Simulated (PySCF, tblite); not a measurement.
# C₃H₈Al−: changes of charge

Aim: compute the changes of charge of C₃H₈Al− (`C=C[CH2][AlH3-]`).

Computed with tblite 0.8.0 and PySCF 2.14.0 and routines of our own; the level stands in each step. Atoms count from 0.

## 1. The system as given

12 atoms, charge -1, multiplicity 1; geometry from: start built from the parent or by distance geometry.

## 2. Optimising the geometry with GFN2-xTB

What the job is given:

```
{"job": {"kind": "relax", "xc": "GFN2-xTB", "basis": "xTB"}, "charge": -1, "multiplicity": 1}
C     -1.692400     0.801400     0.177000
C     -0.896600     0.390600    -0.804300
C      0.077500    -0.770300    -0.560400
Al     1.583500    -0.226400     0.602100
H     -1.708000     0.340700     1.175800
H     -2.404800     1.624600    -0.019900
H     -0.927800     0.857900    -1.770300
H     -0.467400    -1.620000    -0.119600
H      0.498200    -1.080500    -1.540200
H      2.643900    -1.430400     0.672100
H      2.268000     1.075800     0.040700
H      1.028200     0.035100     2.095000
```

Run with:

```sh
OMP_NUM_THREADS=1 python redox_run.py task.json out
```

One launch serves the whole session: the jobs run in the order shown.

Standard output:

```text
step      E/eV     max force
  0    -319.73220    2.412
  1    -319.85998    0.758
  2    -319.89439    0.541
  3    -319.90999    0.344
  4    -319.91813    0.287
  5    -319.92588    0.265
  6    -319.93276    0.183
  7    -319.93539    0.154
  8    -319.93850    0.147
  9    -319.94139    0.159
 10    -319.94429    0.167
 11    -319.94700    0.174
 12    -319.95009    0.186
 13    -319.95350    0.224
 14    -319.95627    0.151
 15    -319.95781    0.111
 16    -319.95886    0.099
 17    -319.96019    0.164
 18    -319.96213    0.209
 19    -319.96438    0.172
 20    -319.96636    0.147
 21    -319.96789    0.107
 22    -319.96921    0.111
 23    -319.97050    0.104
 24    -319.97168    0.103
 25    -319.97287    0.115
 26    -319.97423    0.134
 27    -319.97559    0.141
 28    -319.97656    0.091
 29    -319.97712    0.069
 30    -319.97756    0.063
 31    -319.97810    0.085
 32    -319.97876    0.089
 33    -319.97947    0.079
 34    -319.98034    0.108
 35    -319.98156    0.115
 36    -319.98315    0.148
 37    -319.98479    0.135
 38    -319.98624    0.109
 39    -319.98755    0.079
 40    -319.98905    0.132
 41    -319.99087    0.153
 42    -319.99242    0.128
 43    -319.99300    0.132
 44    -319.99396    0.094
 45    -319.99458    0.065
 46    -319.99559    0.055
 47    -319.99604    0.056
 48    -319.99653    0.049
 49    -319.99685    0.053
 50    -319.99722    0.049
 51    -319.99760    0.042
 52    -319.99795    0.044
 53    -319.99821    0.045
 54    -319.99839    0.043
 55    -319.99855    0.040
 56    -319.99873    0.030
 57    -319.99891    0.025
 58    -319.99900    0.022
 59    -319.99908    0.023
 60    -319.99917    0.022
 61    -319.99928    0.028
 62    -319.99939    0.032
 63    -319.99951    0.032
 64    -319.99964    0.033
 65    -319.99979    0.028
 66    -319.99993    0.032
 67    -320.00005    0.027
 68    -320.00015    0.027
 69    -320.00028    0.024
 70    -320.00044    0.024
 71    -320.00059    0.025
 72    -320.00072    0.031
 73    -320.00086    0.035
 74    -320.00104    0.037
 75    -320.00133    0.045
 76    -320.00168    0.052
 77    -320.00203    0.050
 78    -320.00231    0.042
 79    -320.00251    0.050
 80    -320.00268    0.043
 81    -320.00282    0.030
 82    -320.00292    0.028
 83    -320.00299    0.020
 84    -320.00306    0.026
 85    -320.00310    0.017
 86    -320.00314    0.014
 87    -320.00316    0.012
 88    -320.00318    0.014
 89    -320.00321    0.014
 90    -320.00322    0.006
```

Step by step: (not every step is listed)

```tsv
step	energy from step 0 (eV)	largest force (eV/Å)
0	0.0000	2.4124
1	-0.1278	0.7577
2	-0.1622	0.5409
3	-0.1778	0.3444
4	-0.1859	0.2872
5	-0.1937	0.2653
6	-0.2006	0.1834
7	-0.2032	0.1539
8	-0.2063	0.1474
15	-0.2256	0.1110
22	-0.2370	0.1110
29	-0.2449	0.0686
36	-0.2510	0.1478
43	-0.2608	0.1319
50	-0.2650	0.0491
57	-0.2667	0.0250
64	-0.2674	0.0329
71	-0.2684	0.0248
78	-0.2701	0.0420
85	-0.2709	0.0167
86	-0.2709	0.0136
87	-0.2710	0.0124
88	-0.2710	0.0140
89	-0.2710	0.0137
90	-0.2710	0.0062
```

Distances of close pairs at the start and the end, largest changes first:

```tsv
bond	before (Å)	after (Å)	change (Å)
C2–Al3	1.979	2.089	+0.110
C1–C2	1.535	1.459	-0.076
Al3–H10	1.575	1.611	+0.037
C0–H5	1.106	1.081	-0.026
C0–H4	1.100	1.079	-0.021
C1–H6	1.074	1.088	+0.015
Al3–H9	1.606	1.616	+0.010
C2–H8	1.111	1.101	-0.010
```

The next job starts from the end point, and lists it.

## 3. Harmonic vibrations with GFN2-xTB

What the job is given:

```
{"job": {"kind": "ir", "xc": "GFN2-xTB", "basis": "xTB"}, "charge": -1, "multiplicity": 1}
C     -1.994558     0.718003     0.007580
C     -0.885741     0.427186    -0.673058
C      0.026358    -0.682729    -0.418192
Al     1.793830    -0.225511     0.596156
H     -2.329453     0.099768     0.826491
H     -2.579605     1.605390    -0.187929
H     -0.590414     1.097184    -1.478077
H     -0.481129    -1.475464     0.150866
H      0.356161    -1.127094    -1.370007
H      2.717791    -1.540469     0.423259
H      2.499066     1.057278    -0.076901
H      1.470091     0.045089     2.147759
```

Standard output:

```text
mode    cm-1     km/mol
  1      24.5      0.93
  2      69.6      2.74
  3     120.4      0.57
  4     365.7      7.18
  5     391.4     13.61
  6     443.5     23.60
  7     469.5     14.77
  8     575.2     10.56
  9     632.9     18.99
 10     747.3    351.49
 11     756.0    431.87
 12     771.2    392.62
 13     784.7    902.59
 14     955.6     22.39
 15    1004.5      8.51
 16    1048.8     38.48
 17    1055.4    228.77
 18    1205.1     22.82
 19    1306.2      3.19
 20    1422.0    173.23
 21    1427.6    605.22
 22    1447.5    674.26
 23    1473.1      4.77
 24    1499.6    207.28
 25    1673.1    130.20
 26    2832.9    142.98
 27    2862.3     98.90
 28    2977.5    110.20
 29    3047.0    117.45
 30    3075.7    118.87
ZPE 218.114  H(298)-E 239.669  G(298)-E 138.606 kJ/mol  S 338.97 J/(mol K)
```

The strongest bands and the atoms that carry them (share of the mass-weighted mode):

```tsv
cm⁻¹	km/mol	atoms
747	351.5	H11 52 %, H10 33 %
756	431.9	H9 53 %, H10 23 %
771	392.6	H5 39 %, H4 19 %, C0 19 %
785	902.6	H9 26 %, H10 24 %, H11 24 %, Al3 11 %
1055	228.8	H8 43 %, C2 24 %, H7 24 %
1428	605.2	H9 70 %, H10 16 %
1448	674.3	H10 51 %, H11 41 %
1500	207.3	H11 51 %, H10 29 %, H9 18 %
```

## 4. Optimising the geometry at PBE0-D3(BJ)/def2-SVP

Settings changed since step 3:

```diff
@@ -1,2 +1,2 @@
-{"job": {"kind": "ir", "xc": "GFN2-xTB", "basis": "xTB"}, "charge": -1, "multiplicity": 1}
+{"job": {"xc": "PBE0", "basis": "def2-SVP", "d3": "d3bj", "grid": 1, "kind": "geom"}, "charge": -1, "multiplicity": 1}
 C     -1.994558     0.718003     0.007580
```

Standard output:

```text
step   0  E = -361.13916130  max force = 0.009066
step   1  E = -361.14110927  max force = 0.002867
step   2  E = -361.14128444  max force = 0.001392
step   3  E = -361.14130578  max force = 0.001091
step   4  E = -361.14132842  max force = 0.000167
step   5  E = -361.14133155  max force = 0.000169
optimisation converged
```

It took 29 s on 1 thread of Intel Xeon at 2.70GHz, shared host.

Along the way:

```tsv
step	energy from step 0 (eV)	largest force component (eV/Å)
0	0.0000	0.4662
1	-0.0530	0.1474
2	-0.0578	0.0716
3	-0.0584	0.0561
4	-0.0590	0.0086
5	-0.0591	0.0087
```

Distances of close pairs at the start and the end, largest changes first:

```tsv
bond	before (Å)	after (Å)	change (Å)
Al3–H10	1.611	1.646	+0.035
Al3–H11	1.608	1.641	+0.033
Al3–H9	1.616	1.649	+0.032
C2–Al3	2.089	2.065	-0.023
C0–H4	1.079	1.096	+0.017
C0–H5	1.081	1.094	+0.014
C1–H6	1.088	1.101	+0.013
C0–C1	1.333	1.346	+0.013
```

The end geometry stands in the next job.

```tsv
at the end point	value
point group (found at 0.08 Å tolerance)	C1
rotational constants (GHz, main isotopes)	14.529, 2.564, 2.442
```

## 5. Harmonic vibrations (C3H8Al−): PBE0-D3(BJ)/def2-SVP

What the job is given:

```
{"job": {"xc": "PBE0", "basis": "def2-SVP", "d3": "d3bj", "grid": 2, "kind": "hessian"}, "charge": -1, "multiplicity": 1}
C     -2.017381     0.683710     0.061269
C     -0.885142     0.399766    -0.609582
C      0.030238    -0.731740    -0.424625
Al     1.780331    -0.197417     0.533430
H     -2.400379     0.015366     0.841122
H     -2.571687     1.610266    -0.117801
H     -0.562403     1.136060    -1.362462
H     -0.433119    -1.554236     0.148414
H      0.376866    -1.129192    -1.395724
H      2.785896    -1.501525     0.451768
H      2.437630     1.078898    -0.272273
H      1.463788     0.188954     2.096923
```

Standard output:

```text
coarse grid: 9848 points
cycle   1  E = -361.0294677053  dE = -1.043e-01  |g| = 4.143e-01  |ddm| = 3.192e+00
cycle   2  E = -361.0325326512  dE = -3.065e-03  |g| = 4.389e-01  |ddm| = 1.163e+00
cycle   3  E = -361.0877684716  dE = -5.524e-02  |g| = 6.257e-02  |ddm| = 5.752e-01
cycle   4  E = -361.0885463287  dE = -7.779e-04  |g| = 3.685e-02  |ddm| = 9.069e-02
cycle   5  E = -361.0889027675  dE = -3.564e-04  |g| = 6.571e-03  |ddm| = 4.189e-02
cycle   6  E = -361.0889164180  dE = -1.365e-05  |g| = 1.317e-03  |ddm| = 1.024e-02
cycle   7  E = -361.0889168584  dE = -4.404e-07  |g| = 3.935e-04  |ddm| = 1.896e-03
final grid: 88496 points
cycle   8  E = -361.1413552140  dE = -1.120e-05  |g| = 5.405e-03  |ddm| = 1.676e-02
cycle   9  E = -361.1413523389  dE =  2.875e-06  |g| = 6.292e-03  |ddm| = 1.293e-02
cycle  10  E = -361.1413636585  dE = -1.132e-05  |g| = 6.175e-04  |ddm| = 7.151e-03
cycle  11  E = -361.1413637565  dE = -9.799e-08  |g| = 1.217e-04  |ddm| = 6.733e-04
cycle  12  E = -361.1413637608  dE = -4.293e-09  |g| = 2.317e-05  |ddm| = 1.749e-04
cycle  13  E = -361.1413637609  dE = -1.793e-10  |g| = 2.863e-06  |ddm| = 4.629e-05
cycle  14  E = -361.1413637609  dE = -3.183e-12  |g| = 6.337e-07  |ddm| = 7.047e-06
converged SCF energy = -361.1413637609

mode    cm-1
  1      94.2
  2     121.4
  3     187.6
  4     391.7
  5     439.2
  6     478.4
  7     522.4
  8     691.3
  9     726.1
 10     768.4
 11     774.9
 12     779.0
 13     816.7
 14     949.5
 15    1004.4
 16    1012.1
 17    1054.2
 18    1211.6
 19    1302.5
 20    1398.0
 21    1443.7
 22    1670.9
 23    1687.0
 24    1692.8
 25    1734.7
 26    3033.7
 27    3098.2
 28    3116.2
 29    3137.0
 30    3228.6
ZPE 230.678  H(298)-E 250.588  G(298)-E 153.396 kJ/mol  S 325.98 J/(mol K)
```

Run time: 3.7 min. Hardware: 1 thread of Intel Xeon at 2.70GHz, shared host; peak memory 1.4 GiB.

Zero-point energy 230.68 kJ/mol (xTB gave 218.11).

## 6. Single point (C3H8Al−): B3LYP-D3(BJ)/ma-def2-TZVP

Geometry: PBE0-D3(BJ)/def2-SVP.

Settings changed since step 5:

```diff
@@ -1,2 +1,2 @@
-{"job": {"xc": "PBE0", "basis": "def2-SVP", "d3": "d3bj", "grid": 2, "kind": "hessian"}, "charge": -1, "multiplicity": 1}
+{"job": {"kind": "sp", "xc": "B3LYP", "basis": "ma-def2-TZVP", "d3": "d3bj", "grid": 2}, "charge": -1, "multiplicity": 1}
 C     -2.017381     0.683710     0.061269
```

Standard output:

```text
coarse grid: 9848 points
cycle   1  E = -361.5925639761  dE = -8.952e-02  |g| = 5.117e-01  |ddm| = 2.545e+00
cycle   2  E = -361.5446268154  dE =  4.794e-02  |g| = 6.712e-01  |ddm| = 4.128e+00
cycle   3  E = -361.6760045150  dE = -1.314e-01  |g| = 8.525e-02  |ddm| = 1.788e+00
cycle   4  E = -361.6773689044  dE = -1.364e-03  |g| = 5.340e-02  |ddm| = 2.111e-01
cycle   5  E = -361.6780725138  dE = -7.036e-04  |g| = 9.718e-03  |ddm| = 5.584e-02
cycle   6  E = -361.6781028461  dE = -3.033e-05  |g| = 2.018e-03  |ddm| = 7.428e-02
cycle   7  E = -361.6781040975  dE = -1.251e-06  |g| = 3.474e-04  |ddm| = 5.507e-03
final grid: 88496 points
cycle   8  E = -361.6719709395  dE = -2.680e-05  |g| = 4.486e-03  |ddm| = 9.121e-02
cycle   9  E = -361.6719675584  dE =  3.381e-06  |g| = 5.544e-03  |ddm| = 1.003e-02
cycle  10  E = -361.6719756958  dE = -8.137e-06  |g| = 4.867e-04  |ddm| = 5.572e-03
cycle  11  E = -361.6719757332  dE = -3.740e-08  |g| = 2.852e-04  |ddm| = 7.328e-04
cycle  12  E = -361.6719757537  dE = -2.047e-08  |g| = 6.373e-05  |ddm| = 4.021e-04
cycle  13  E = -361.6719757546  dE = -9.434e-10  |g| = 7.414e-06  |ddm| = 1.168e-04
converged SCF energy = -361.6719757546
```

Wall time 20 s (1 thread of Intel Xeon at 2.70GHz, shared host); peak memory 0.64 GiB.

Orbitals, density, ELF and potential are computed afterwards from the orbital file.

Frontier orbitals at B3LYP/ma-def2-TZVP, with the share of their density that lies nearest to each atom:

```tsv
orbital	energy (eV)	lies on
HOMO	-1.71	C0, C2 about 27 % each; Al3 9 %; C1 8 %
LUMO	2.79	H5 30 %; H4 22 %; H6, H7, H8 about 9 % each
```

ELF in a plane through or near 5 of the atoms.

Ten even steps from '0' (0.00) to '9' (1.00):
```
0000000000000000000000000000
0000000000000000000000000000
0000000000000000000000000000
0000000001000000000000000000
0000000122100000000000000000
0000001233310000121367510000
0000001233210002444799960000
0000001100000004776899981000
0002454118702215884899971000
0017999627807535774288630000
0049999931159754562465200000
0059999992388553236654100000
0039999993257984013443100000
0018999981028997100121000000
0002799840017998100000000000
0000134200005886100000000000
0000000000001331000000000000
0000000000000000000000000000
0000000000000000000000000000
0000000000000000000000000000
```
The map spans 11.5 Å across and 8.3 Å up, centred on the molecule. Atoms in the plane (x, y in Å): C0 (2.1, 0.2), Al3 (-1.8, 0.4), H5 (2.9, 0.9), H7 (0.0, -1.5), H9 (-3.1, -0.6).

log10 of the density (e/Å³) in the same plane.

Ten even steps from ' ' (-4.0) to '@' (1.6):
```
                                                        
            ..............                              
          ....::::::::::....        ..                  
        ..::::::--------::::........::::......          
      ....::----======----::::::::::------::::..        
      ..::----====++++==------------========--::..      
    ....::--====++++++++==----======++++++++==--::..    
  ....::--====++++****++======++++**********++==::..    
  ..::--====++++##@@%%**++++++++**##########++==--..    
  ..::--==++****##@@@@**********####@@%%##**++==::..    
..::--==++**##****##**************######**++==--::..    
..::--==++**####**++++**######**********++++==--::..    
..::--==++******++++++****####**++++++++====--::....    
  ..::--==++++++======++**####**==========----::..      
  ..::::--======------==++****++==--------::::..        
    ..::::::----::::::--==++++==--::::::::....          
      ....::::::::..::::--------::......                
          ..............::::::::....                    
                        ........                        
                                                        
```
The map spans 11.5 Å across and 8.3 Å up, centred on the molecule. Atoms in the plane (x, y in Å): C0 (2.1, 0.2), Al3 (-1.8, 0.4), H5 (2.9, 0.9), H7 (0.0, -1.5), H9 (-3.1, -0.6).

On the surface of density 0.002 e/bohr³ the electrostatic potential runs from -5.14 to -2.65 V.

## 7. Single point (C₃H₈Al radical): B3LYP-D3(BJ)/ma-def2-TZVP

Geometry: PBE0-D3(BJ)/def2-SVP, that of another charge or spin state.

Settings changed since step 6:

```diff
@@ -1,2 +1,2 @@
-{"job": {"kind": "sp", "xc": "B3LYP", "basis": "ma-def2-TZVP", "d3": "d3bj", "grid": 2}, "charge": -1, "multiplicity": 1}
+{"job": {"kind": "sp", "xc": "B3LYP", "basis": "ma-def2-TZVP", "d3": "d3bj", "grid": 2}, "charge": 0, "multiplicity": 2}
 C     -2.017381     0.683710     0.061269
```

Standard output:

```text
final grid: 88496 points
cycle   1  E = -361.3285698192  dE =  1.672e-01  |g| = 4.995e-01  |ddm| = 1.656e+00
cycle   2  E = -360.9637116261  dE =  3.649e-01  |g| = 8.948e-01  |ddm| = 1.468e+00
cycle   3  E = -361.5086560582  dE = -5.449e-01  |g| = 1.837e-01  |ddm| = 1.083e+00
cycle   4  E = -361.5298382318  dE = -2.118e-02  |g| = 9.009e-02  |ddm| = 2.509e-01
cycle   5  E = -361.5353649503  dE = -5.527e-03  |g| = 4.186e-02  |ddm| = 1.320e-01
cycle   6  E = -361.5361082432  dE = -7.433e-04  |g| = 2.263e-02  |ddm| = 5.221e-02
cycle   7  E = -361.5365367244  dE = -4.285e-04  |g| = 1.105e-02  |ddm| = 3.175e-02
cycle   8  E = -361.5366765781  dE = -1.399e-04  |g| = 3.017e-03  |ddm| = 2.522e-02
cycle   9  E = -361.5367089080  dE = -3.233e-05  |g| = 2.460e-03  |ddm| = 1.736e-02
cycle  10  E = -361.5367221517  dE = -1.324e-05  |g| = 1.177e-03  |ddm| = 9.904e-03
cycle  11  E = -361.5367278009  dE = -5.649e-06  |g| = 5.559e-04  |ddm| = 9.240e-03
cycle  12  E = -361.5367292096  dE = -1.409e-06  |g| = 1.757e-04  |ddm| = 5.648e-03
cycle  13  E = -361.5367293595  dE = -1.499e-07  |g| = 7.943e-05  |ddm| = 1.602e-03
cycle  14  E = -361.5367293833  dE = -2.376e-08  |g| = 3.637e-05  |ddm| = 7.931e-04
cycle  15  E = -361.5367293884  dE = -5.096e-09  |g| = 2.236e-05  |ddm| = 2.222e-04
converged SCF energy = -361.5367293884
```

Run time: 33 s. Hardware: 1 thread of Intel Xeon at 2.70GHz, shared host; peak memory 0.65 GiB.

## 8. Geometry optimisation with GFN2-xTB

This step treats C3H8Al radical, labelled `[AlH3].[CH2]C=C` (the label fixes atoms and charge, not where charge and spin sit).

What the job is given:

```
{"job": {"kind": "relax", "xc": "GFN2-xTB", "basis": "xTB"}, "charge": 0, "multiplicity": 2}
C     -2.001100     0.677600     0.056000
C     -0.895900     0.408400    -0.632600
C      0.047700    -0.739400    -0.421400
Al     1.777800    -0.182800     0.512800
H     -2.403600     0.011500     0.852500
H     -2.582700     1.608500    -0.126600
H     -0.562000     1.141900    -1.373500
H     -0.421700    -1.545200     0.153400
H      0.385900    -1.136000    -1.397000
H      2.776500    -1.504200     0.457100
H      2.430700     1.074900    -0.279100
H      1.455300     0.182200     2.096800
```

Standard output:

```text
step      E/eV     max force
  0    -312.06729    2.265
  1    -312.20650    1.401
  2    -312.31522    0.863
  3    -312.36504    0.406
  4    -312.38418    0.282
  5    -312.40129    0.256
  6    -312.40922    0.233
  7    -312.41568    0.201
  8    -312.42326    0.221
  9    -312.43218    0.281
 10    -312.44063    0.229
 11    -312.44655    0.197
 12    -312.45133    0.185
 13    -312.45689    0.183
 14    -312.46204    0.181
 15    -312.46525    0.139
 16    -312.46694    0.109
 17    -312.46784    0.091
 18    -312.46849    0.058
 19    -312.46905    0.065
 20    -312.46954    0.066
 21    -312.47020    0.083
 22    -312.47125    0.100
 23    -312.47281    0.128
 24    -312.47469    0.160
 25    -312.47661    0.140
 26    -312.47860    0.119
 27    -312.48056    0.116
 28    -312.48235    0.145
 29    -312.48417    0.156
 30    -312.48600    0.111
 31    -312.48783    0.111
 32    -312.48993    0.115
 33    -312.49277    0.196
 34    -312.49662    0.243
 35    -312.50105    0.214
 36    -312.50491    0.161
 37    -312.50741    0.110
 38    -312.50895    0.087
 39    -312.51035    0.089
 40    -312.51173    0.093
 41    -312.51291    0.071
 42    -312.51369    0.071
 43    -312.51406    0.068
 44    -312.51443    0.079
 45    -312.51483    0.045
 46    -312.51551    0.064
 47    -312.51594    0.077
 48    -312.51657    0.073
 49    -312.51705    0.063
 50    -312.51754    0.062
 51    -312.51805    0.090
 52    -312.51876    0.123
 53    -312.51970    0.116
 54    -312.52073    0.084
 55    -312.52174    0.097
 56    -312.52283    0.142
 57    -312.52398    0.155
 58    -312.52496    0.096
 59    -312.52558    0.065
 60    -312.52600    0.058
 61    -312.52645    0.096
 62    -312.52708    0.117
 63    -312.52773    0.081
 64    -312.52821    0.053
 65    -312.52863    0.066
 66    -312.52920    0.090
 67    -312.53044    0.145
 68    -312.53253    0.172
 69    -312.53467    0.132
 70    -312.53585    0.063
 71    -312.53631    0.044
 72    -312.53647    0.052
 73    -312.53663    0.033
 74    -312.53681    0.019
 75    -312.53693    0.020
 76    -312.53699    0.016
 77    -312.53702    0.012
 78    -312.53705    0.012
 79    -312.53707    0.013
 80    -312.53710    0.012
 81    -312.53712    0.014
 82    -312.53714    0.014
 83    -312.53717    0.017
 84    -312.53720    0.021
 85    -312.53723    0.017
 86    -312.53725    0.011
 87    -312.53727    0.010
 88    -312.53728    0.010
```

Step by step: (not every step is listed)

```tsv
step	energy from step 0 (eV)	largest force (eV/Å)
0	0.0000	2.2649
1	-0.1392	1.4007
2	-0.2479	0.8633
3	-0.2978	0.4062
4	-0.3169	0.2818
5	-0.3340	0.2558
6	-0.3419	0.2332
7	-0.3484	0.2008
8	-0.3560	0.2212
15	-0.3980	0.1388
22	-0.4040	0.1003
29	-0.4169	0.1563
36	-0.4376	0.1613
43	-0.4468	0.0680
50	-0.4502	0.0616
57	-0.4567	0.1550
64	-0.4609	0.0535
71	-0.4690	0.0445
78	-0.4698	0.0116
83	-0.4699	0.0166
84	-0.4699	0.0209
85	-0.4699	0.0168
86	-0.4700	0.0110
87	-0.4700	0.0098
88	-0.4700	0.0100
```

Distances of close pairs at the start and the end, largest changes first:

```tsv
bond	before (Å)	after (Å)	change (Å)
C2–Al3	2.043	2.254	+0.211
C1–C2	1.501	1.403	-0.097
Al3–H11	1.657	1.570	-0.087
Al3–H9	1.657	1.572	-0.086
Al3–H10	1.623	1.567	-0.056
C0–H5	1.113	1.075	-0.037
C0–H4	1.114	1.077	-0.036
C0–C1	1.330	1.361	+0.032
```

The final coordinates are the input of the step that follows.

## 9. Infrared spectrum with GFN2-xTB

What the job is given:

```
{"job": {"kind": "ir", "xc": "GFN2-xTB", "basis": "xTB"}, "charge": 0, "multiplicity": 2}
C     -1.555093     0.649101     0.302747
C     -0.720303     0.302877    -0.715487
C     -0.022181    -0.913822    -0.755029
Al     1.486046     0.025930     0.631630
H     -1.768664    -0.044861     1.098605
H     -2.065990     1.595364     0.318428
H     -0.536723     1.016680    -1.509269
H     -0.370153    -1.727732    -0.130890
H      0.506668    -1.199190    -1.652773
H      2.233227    -1.355943     0.682028
H      2.120655     1.137496    -0.272075
H      0.699545     0.511638     1.900491
```

Standard output:

```text
mode    cm-1     km/mol
  1      77.2      3.46
  2      90.7      2.81
  3     200.7      1.50
  4     292.5      2.64
  5     326.9      8.19
  6     386.9      1.56
  7     423.5      1.40
  8     552.8      9.85
  9     580.4     15.94
 10     701.0    221.38
 11     712.3    290.07
 12     744.5    215.36
 13     789.4     55.94
 14     823.1     40.63
 15     910.5      3.56
 16     958.5     10.08
 17    1023.4      3.00
 18    1214.6      0.69
 19    1266.4      1.76
 20    1353.8      4.70
 21    1427.2      0.76
 22    1503.0      8.79
 23    1643.0    199.63
 24    1653.9    202.49
 25    1673.5     73.37
 26    3023.5     10.56
 27    3043.5      8.06
 28    3070.8     10.29
 29    3099.2      7.61
 30    3145.7     10.62
ZPE 219.588  H(298)-E 241.403  G(298)-E 139.562 kJ/mol  S 341.58 J/(mol K)
```

Which atoms move in the most intense modes:

```tsv
cm⁻¹	km/mol	atoms
701	221.4	H11 51 %, H9 21 %, H10 12 %
712	290.1	H11 41 %, H9 40 %
744	215.4	H10 56 %, H9 26 %, H11 10 %
789	55.9	H8 31 %, H7 25 %, C2 15 %
823	40.6	H5 38 %, H4 26 %, C0 20 %
1643	199.6	H9 80 %, H11 15 %
1654	202.5	H11 69 %, H9 15 %, H10 12 %
1674	73.4	H10 84 %, H11 13 %
```

(Continued in part 2 of 2.)
